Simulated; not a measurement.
# Zr2BN3: one candidate of a structure search

Where does this trial cell of Zr2BN3 go when cell and atoms are let free?

Computed with an electronic-structure code (DFT PBE, scalar-relativistic, plane waves, PAW, unless a step's input says otherwise).

1 further run of the same task is left out (it didn't finish).

### Step 1. The starting structure

Symmetry: P4mm, No. 99, tetragonal system. The conventional cell has a = 3.611 Å, b = 3.611 Å, c = 6.726 Å, α = 90.00°, β = 90.00°, γ = 90.00°. Zr (site symmetry 2mm) has 4 N at 1.93 to 2.11 Å and 2 B at 2.55 Å as nearest neighbours. B (site symmetry 4mm) is surrounded by 4 Zr at 2.55 Å. Around N (site symmetry 4mm) lie 2 N at 1.75 to 2.01 Å and 4 Zr at 1.93 Å. N (site symmetry 4mm) is surrounded by 1 N at 2.01 Å. Around N (site symmetry 4mm) lie 1 N at 1.75 Å and 4 Zr at 2.11 Å.

Structure file:

```cif
data_structure
_symmetry_space_group_name_H-M 'P 1'
_symmetry_Int_Tables_number 1
_cell_length_a 3.6105
_cell_length_b 3.6105
_cell_length_c 6.7262
_cell_angle_alpha 90.000
_cell_angle_beta 90.000
_cell_angle_gamma 90.000
_cell_volume 87.68
loop_
_atom_site_label
_atom_site_type_symbol
_atom_site_fract_x
_atom_site_fract_y
_atom_site_fract_z
_atom_site_occupancy
Zr1 Zr 0.50000 0.00000 0.85875 1
Zr2 Zr 0.00000 0.50000 0.85875 1
B1 B 0.00000 0.00000 0.59054 1
N1 N 0.50000 0.50000 0.95850 1
N2 N 0.50000 0.50000 0.25765 1
N3 N 0.50000 0.50000 0.69779 1
```

Recipe of the guess: random cell by space group and Wyckoff sites (P4mm, No. 99). Lengths come from tabulated atomic sizes and are only a guess.

### Step 2. The guess as it stands, on a coarse mesh

Input file input.yaml:

```yaml
crystal:
  lattice:
    - [3.61051723, 0.0, 0.0]
    - [0.0, 3.61051723, 0.0]
    - [0.0, 0.0, 6.72623352]
  atoms:
    - { symbol: Zr, position: [0.5, 0.0, 0.85875084] }
    - { symbol: Zr, position: [0.0, 0.5, 0.85875084] }
    - { symbol: B, position: [0.0, 0.0, 0.59054305] }
    - { symbol: "N", position: [0.5, 0.5, 0.95849661] }
    - { symbol: "N", position: [0.5, 0.5, 0.25765062] }
    - { symbol: "N", position: [0.5, 0.5, 0.69778991] }
basis:
  ecutwfc: 420
kpoints:
  mp_grid: { grid: [6, 6, 4] }
hamiltonian:
  xc: pbe
scf:
  occupations: { method: gaussian, width: 0.1 }
  lower_state_search: "off"
output:
  forces: true
  stress: true
  eigenvalues: true
```

On the command line:

```sh
$ dft run input.yaml --threads 1 --pin off --max-ram 2560MiB --backend cpu --events-out ev --progress --plain --runs-dir out
```

The program printed (excerpt; [...] marks lines left out):

```text
Warning: RAYON_NUM_THREADS=1 ignored (pool sized by the plan → 1); use --threads N
[...]
Pseudopotentials: kind: paw
Pseudopotential: Zr, paw, valence charge 12, recommended cutoff 420 eV (normal), Zr.paw
Pseudopotential: B, paw, valence charge 3, recommended cutoff 420 eV (normal), B.paw
Pseudopotential: N, paw, valence charge 5, recommended cutoff 420 eV (normal), N.paw
Functional definition: PBE
[...]
Crystal: 6 atoms, lattice volume = 87.682 Å³
Basis set: ecut = 420 eV, 1719 PW (Γ), exchange–correlation on 50×50×90 points (8 copies of the dense FFT grid, shifted against one another)
Bands: 27, of which v1, the nominal top of the filled ones, is band 21 counted from 1 (20 counted from 0)
Symmetry: 8 space group operations
[...]
SCF converged after 9 iterations
Free energy (F): -9660.661347 eV
[...]
E sigma→0 (E₀):  -9660.640146 eV
Entropy (-TS):   -0.042402 eV (-7.067 meV/atom)
Fermi energy:    8.613910 eV
[...]
--- Forces (eV/Å), atoms counted from 1 ---
  atom   1  Zr    -0.00000000    -0.00000000    -1.04537046
  atom   2  Zr    -0.00000000     0.00000000    -1.04537046
  atom   3  B     -0.00000000     0.00000000    -0.49619372
  atom   4  N      0.00000000    -0.00000000     9.71841134
  atom   5  N     -0.00000000     0.00000000    -1.57967254
  atom   6  N     -0.00000000    -0.00000000    -5.55191234
[...]
--- Stress (GPa, compression-positive) ---
       74.045522      -0.000000       0.000000
       -0.000000      74.045522      -0.000000
        0.000000      -0.000000       8.585879
  P = ⅓ Tr σ = 52.2256 GPa (522.256 kbar)
--- Band table (eV; the first three rows and the last of 30) ---
[... band rows left out ...]
[...]
```

Wall time 5 s (1 thread of Intel Xeon 6975P-C (Granite Rapids), shared host); peak memory 0.38 GiB.

From the probe: pressure 52.2 GPa, largest force 9.72 eV/Å, gap on this mesh none (metal). A guess like this is first relaxed loosely on the coarse mesh.

(Continued in part 2 of 4.)
